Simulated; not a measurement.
# PaS (zincblende): how the settings move a single-point run, part 2 of 2

How sensitive is a single-point run of PaS (zincblende) to its settings? A reference run comes first, then three runs with altered input.

Reference level DFT PBE, scalar-relativistic, plane waves, PAW. The steps go on from the part before.

### Step 6. Changing settings: dr2_threshold 1.0e-11

input.yaml

```yaml
crystal:
  lattice:
    - [0.0, 3.080097582, 3.080097582]
    - [3.080097582, 0.0, 3.080097582]
    - [3.080097582, 3.080097582, 0.0]
  atoms:
    - { symbol: Pa, position: [0.0, 0.0, 0.0], spin: 2.0 }
    - { symbol: S, position: [0.25, 0.25, 0.25] }
basis:
  ecutwfc: 420
  ecutrho_ratio: 4
kpoints:
  mp_grid: { grid: [10, 10, 10] }
hamiltonian:
  xc: pbe
scf:
  occupations: { method: gaussian, width: 0.05 }
  convergence: { dr2_threshold: 1.0e-11 }
output:
  forces: true
  stress: true
magnetization:
  spin_polarized: true
```

Run with:

```bash
> dft run input.yaml --threads 2 --pin off --max-ram 3072MiB --backend cpu --events-out ev --progress --plain --runs-dir out
```

Output:

```text
Warning: RAYON_NUM_THREADS=2 ignored (pool sized by the plan → 2); use --threads N
band count auto-derived: 19 (N_el = 19.0; filled up to band 10; 15 by the electrons, moments and atoms)
Engine: dft, aarch64-unknown-linux-gnu
Pseudopotentials: kind: paw
Pseudopotential: Pa, paw, valence charge 13, recommended cutoff 420 eV (normal), Pa.paw
Pseudopotential: S, paw, valence charge 6, recommended cutoff 420 eV (normal), S.paw
Functional definition: PBE
  parameter kappa = 0.804
  parameter beta = 0.06672455060314922
  exchange = pbe_x(kappa = kappa, mu = beta*pi^2/3)
  correlation = pbe_c(beta = beta)
Crystal: 2 atoms, lattice volume = 58.442 Å³
Basis set: ecut = 420 eV, 1139 PW (Γ), exchange–correlation on 60×60×60 points (8 copies of the dense FFT grid, shifted against one another)
Bands: 19, of which v1, the nominal top of the filled ones, is band 10 counted from 1 (9 counted from 0)
Symmetry: 24 space group operations
Space group: F-43m (ITA 216), of the structure as read, at distance tolerance 3.9e-5 Å
Magnetic group: BNS 216.74 (UNI 1576), of the structure as read, at distance tolerance 3.9e-5 Å
k-points: 47 of 1000 (time reversal used)
Non-local potential: Pa, projectors of the file, l = 0: 3, l = 1: 2, l = 2: 2, l = 3: 3
Non-local potential: S, projectors of the file, l = 0: 2, l = 1: 2, l = 2: 2
PAW form: soft (Blöchl's): semilocal exchange-correlation on the pseudo side does not see the compensation charge
PAW one-centre angular grid: Pa, 590 points (default); XC on 64 Gauss nodes
PAW one-centre angular grid: S, 110 points (default); XC on 64 Gauss nodes
Initial density: superposition of atomic densities (chi_scale 0.1, normalization cell, long waves kept (reshape's long-wave potential 0.00 eV rms))
Starting moments: Σ|m| = 2 μB on 1 of 2 sites
Initial wavefunctions: pseudopotential atomic-orbital guess
Functional: x = pbe(κ = 0.804, μ = 0.2195149727645171), c = pbe(β = 0.06672455060314922)
iter 1 solved again at ethr=1.68e-3 eV; its pass at ethr=3.10e-3 eV (dr2=3.18e-1 eV) is discarded
SCF iter   1: F=—  HF=-14551.159625 eV  |F-HF|=—  |Δ(HF+E_count)|=         —  Δρ=1.90e-2 (↑1.90e-2 ↓1.75e-2)  dr2=3.22e-1  dr2_m=8.97e-2  M=1.545 μB ∫|m|=1.561 μB  β_m=0.30  ethr=1.68e-3  ⟨swp⟩=1.0  Hψ=12118  notcnv=0
Mixer restart at iter 1: flushing history
preconditioner: auto → Kerker (q_TF=auto, 2.262 Å⁻¹)  [metal: Δε(μ)=0.002 eV  Ē_g=6.687 eV  σ=0.050 eV  W_gap=0.02  n_scr=14 (ndim 8)  ℏωp=16.1 eV  f_vac=0.000  D(μ)=7.80/eV (n_scr^D=112)]
spin=Collinear: Kerker preconditioning applied to the charge; magnetization (m = ρ↑ − ρ↓) channel mixes plain (no charge-response kernel on spin).
SCF iter   2: F=—  HF=-14551.178988 eV  |F-HF|=—  |Δ(HF+E_count)|=   1.94e-2  Δρ=1.37e-2 (↑1.37e-2 ↓1.34e-2)  dr2=2.08e-1  dr2_m=4.60e-2  M=1.522 μB ∫|m|=1.540 μB  β_m=0.65  ethr=1.68e-3  ⟨swp⟩=1.0  Hψ=1786  notcnv=0
SCF iter   3: F=—  HF=-14551.245287 eV  |F-HF|=—  |Δ(HF+E_count)|=   6.63e-2  Δρ=2.69e-3 (↑2.69e-3 ↓2.29e-3)  dr2=2.39e-2  dr2_m=3.12e-4  M=1.410 μB ∫|m|=1.434 μB  β_m=0.82  ethr=1.10e-3  ⟨swp⟩=2.7  Hψ=3125  notcnv=0
SCF iter   4: F=—  HF=-14551.255719 eV  |F-HF|=—  |Δ(HF+E_count)|=   1.04e-2  Δρ=1.22e-3 (↑9.51e-4 ↓1.22e-3)  dr2=1.67e-3  dr2_m=3.76e-4  M=1.299 μB ∫|m|=1.323 μB  β_m=0.91  ethr=1.26e-4  ⟨swp⟩=2.1  Hψ=3696  notcnv=0  defer=34
SCF iter   5: F=—  HF=-14551.256369 eV  |F-HF|=—  |Δ(HF+E_count)|=   6.50e-4  Δρ=1.56e-3 (↑1.56e-3 ↓1.17e-3)  dr2=9.41e-4  dr2_m=8.81e-4  M=1.227 μB ∫|m|=1.251 μB  β_m=0.91  ethr=8.79e-6  ⟨swp⟩=2.3  Hψ=2386  notcnv=0  defer=35
SCF iter   6: F=—  HF=-14551.258526 eV  |F-HF|=—  |Δ(HF+E_count)|=   2.16e-3  Δρ=9.26e-4 (↑8.92e-4 ↓9.26e-4)  dr2=4.56e-4  dr2_m=3.81e-4  M=1.095 μB ∫|m|=1.118 μB  β_m=0.96  ethr=4.95e-6  ⟨swp⟩=2.0  Hψ=3522  notcnv=0  defer=53
SCF iter   7: F=—  HF=-14551.257843 eV  |F-HF|=—  |Δ(HF+E_count)|=   6.83e-4  Δρ=2.58e-3 (↑2.58e-3 ↓2.06e-3)  dr2=5.42e-4  dr2_m=2.80e-3  M=1.004 μB ∫|m|=1.022 μB  β_m=0.75  ethr=2.40e-6  ⟨swp⟩=2.6  Hψ=3765  notcnv=0  defer=61  recentre
SCF iter   8: F=—  HF=-14551.258808 eV  |F-HF|=—  |Δ(HF+E_count)|=   9.65e-4  Δρ=8.42e-4 (↑8.42e-4 ↓8.09e-4)  dr2=1.83e-4  dr2_m=3.39e-4  M=1.072 μB ∫|m|=1.094 μB  β_m=0.61  ethr=2.40e-6  ⟨swp⟩=2.0  Hψ=3566  notcnv=0  defer=63
SCF iter   9: F=—  HF=-14551.258998 eV  |F-HF|=—  |Δ(HF+E_count)|=   1.90e-4  Δρ=2.41e-4 (↑2.29e-4 ↓2.41e-4)  dr2=1.08e-5  dr2_m=2.77e-5  M=1.041 μB ∫|m|=1.063 μB  β_m=0.81  ethr=9.62e-7  ⟨swp⟩=2.5  Hψ=2737  notcnv=0  defer=64
SCF iter  10: F=—  HF=-14551.259005 eV  |F-HF|=—  |Δ(HF+E_count)|=   7.28e-6  Δρ=8.54e-5 (↑7.37e-5 ↓8.54e-5)  dr2=1.25e-6  dr2_m=3.17e-6  M=1.037 μB ∫|m|=1.058 μB  β_m=0.90  ethr=5.69e-8  ⟨swp⟩=2.5  Hψ=2377  notcnv=0  defer=64
SCF iter  11: F=—  HF=-14551.259006 eV  |F-HF|=—  |Δ(HF+E_count)|=   7.79e-7  Δρ=6.36e-5 (↑6.36e-5 ↓5.57e-5)  dr2=3.71e-7  dr2_m=1.83e-6  M=1.037 μB ∫|m|=1.058 μB  β_m=0.95  ethr=6.58e-9  ⟨swp⟩=2.0  Hψ=2733  notcnv=0  defer=64
SCF iter  12: F=—  HF=-14551.259007 eV  |F-HF|=—  |Δ(HF+E_count)|=   7.75e-7  Δρ=3.32e-6 (↑3.32e-6 ↓2.27e-6)  dr2=2.80e-9  dr2_m=3.46e-9  M=1.036 μB ∫|m|=1.057 μB  β_m=0.98  ethr=1.95e-9  ⟨swp⟩=2.0  Hψ=2722  notcnv=0  defer=64
SCF iter  13: F=—  HF=-14551.259007 eV  |F-HF|=—  |Δ(HF+E_count)|=   1.28e-8  Δρ=3.25e-7 (↑3.25e-7 ↓2.76e-7)  dr2=1.28e-10  dr2_m=2.37e-11  M=1.036 μB ∫|m|=1.057 μB  β_m=0.99  ethr=1.47e-11  ⟨swp⟩=2.0  Hψ=2739  notcnv=0  defer=64
SCF iter  14: F=—  HF=-14551.259007 eV  |F-HF|=—  |Δ(HF+E_count)|=  2.02e-10  Δρ=1.63e-7 (↑1.63e-7 ↓1.02e-7)  dr2=8.41e-12  dr2_m=8.29e-12  M=1.036 μB ∫|m|=1.057 μB  β_m=0.99  ethr=1.00e-12  ⟨swp⟩=2.5  Hψ=2702  notcnv=0  defer=64
SCF iter  15: F=-14551.259007 eV  HF=-14551.259007 eV  |F-HF|=7.28e-12  |Δ(HF+E_count)|=  1.82e-11  Δρ=3.51e-8 (↑3.51e-8 ↓1.38e-8)  dr2=1.37e-12  dr2_m=1.61e-13  M=1.036 μB ∫|m|=1.057 μB  ethr=1.00e-12  ⟨swp⟩=4.6  Hψ=6735  notcnv=0
SCF 1 converged in 15 iterations: F = -14551.259007 eV  dr2 = 1.37e-12
SCF converged after 15 iterations
Magnetization: 1.0356 μB (10.0178 up, 8.9822 down)
Absolute magnetization: 1.0568 μB (∫|ρ↑−ρ↓|, with the PAW one-centre terms)
Spin contamination: 0.0099 ħ² per cell (⟨S²⟩ above its minimum at these occupations)
Per-site moments (μB) at R_I (Å): [(0.6688650691831345, 1.100320135260647), (0.024538693351675852, 1.100320135260647)]
Free energy (F): -14551.259007 eV
Harris-Foulkes:  -14551.259007 eV  (|F-HF|=7.28e-12)
Internal energy: -14551.253829 eV  (E = F + TS)
E sigma→0 (E₀):  -14551.256418 eV
Entropy (-TS):   -0.005178 eV (-2.589 meV/atom)
Fermi energy:    10.835540 eV
--- Per-component energies (eV) ---
  E_band       = -50.445474
  E_kinetic    = 353.996511
  E_local      = -725.537323  (includes V_loc(G=0)·N_el)
  E_nonlocal   = 224.062316
  E_hartree    = 235.121836
  E_xc         = -329.862886
  E_vxc        = -262.619158  (∫ρ·V_xc dr)
  E_paw        = -13064.300652  (= ΣΔE_a)
  E_vpaw       = -110.591466  (= ΣTr[D̂ρ^β])
  E_aug_tail   = 0.000005  (compensation charges beyond the density's cutoff)
  E_ewald      = -1244.733635
  E_smearing   = -0.005178  (= −TS)
  E_closure    = 0.000000  (closes the sum)
  Σ components = -14551.259007   (vs F -14551.259007, Δ=0.00e0)
--- Forces (eV/Å), atoms counted from 1 ---
  atom   1  Pa     0.00000000     0.00000000    -0.00000000
  atom   2  S     -0.00000000     0.00000000     0.00000000
  max |Σ_I F_I| component: 5.74e-16 eV/Å
--- Stress (GPa, compression-positive) ---
       -0.008301      -0.000000      -0.000000
       -0.000000      -0.008301      -0.000000
       -0.000000      -0.000000      -0.008301
  P = ⅓ Tr σ = -0.0083 GPa (-0.083 kbar)
```

It took 16 s on 2 threads of an Arm CPU, shared host; peak memory 0.44 GiB.

With the changed convergence setting the energy agrees within 0.5 meV/atom.

### Step 7. Side by side

What follows sums up all 2 parts.

```
                                                                                                                                           run     ending   energy change  pressure (GPa)  gap (eV)  abs. moment (μB)  force (eV/Å)  cycles    time
                                                                                                                                     reference  converged               0             0.0      0.00              1.06          0.00      11    16 s
1: starting moments, pseudopotentials.kind nc, pseudopotentials.accuracy standard, noncollinear true, spin_orbit true, spin_polarized left out    refused               -               -         -                 -             -       -  0.02 s
                                                                                                                                     2: xc lda  converged  not comparable            -4.5      0.00              1.10          0.00      12    18 s
                                                                                                                      3: dr2_threshold 1.0e-11  converged    0.0 meV/atom             0.0      0.00              1.06          0.00      15    16 s
```

Times don't compare one to one where runs were asked for different outputs or read a saved state (see the inputs); cycles may leave out searches for a lower state.

Residual by cycle in the longest SCF loop of each run; runs are numbered as in the table. The quantity is the density residual dr2, in eV.

```
cycle  reference    run 2    run 3
    1      0.324    0.323    0.322
    2      0.209    0.206    0.208
    4    0.00238  0.00103  0.00167
    5     1.8e-4   1.4e-4   9.4e-4
    6     6.0e-5   2.7e-5   4.6e-4
    7     8.2e-6   1.4e-6   5.4e-4
    9     1.1e-8   1.2e-8   1.1e-5
   10     6.8e-9   9.4e-9   1.3e-6
   11     1.0e-9   1.2e-8   3.7e-7
   12          -  8.3e-11   2.8e-9
   14          -        -  8.4e-12
   15          -        -  1.4e-12
```

**Reading.** «dr2_threshold 1.0e-11» leaves the energy as it was. The pressure spans -4.5 to 0.0 GPa over the reference and the converged variants. 1 of the 3 altered inputs did not end normally.
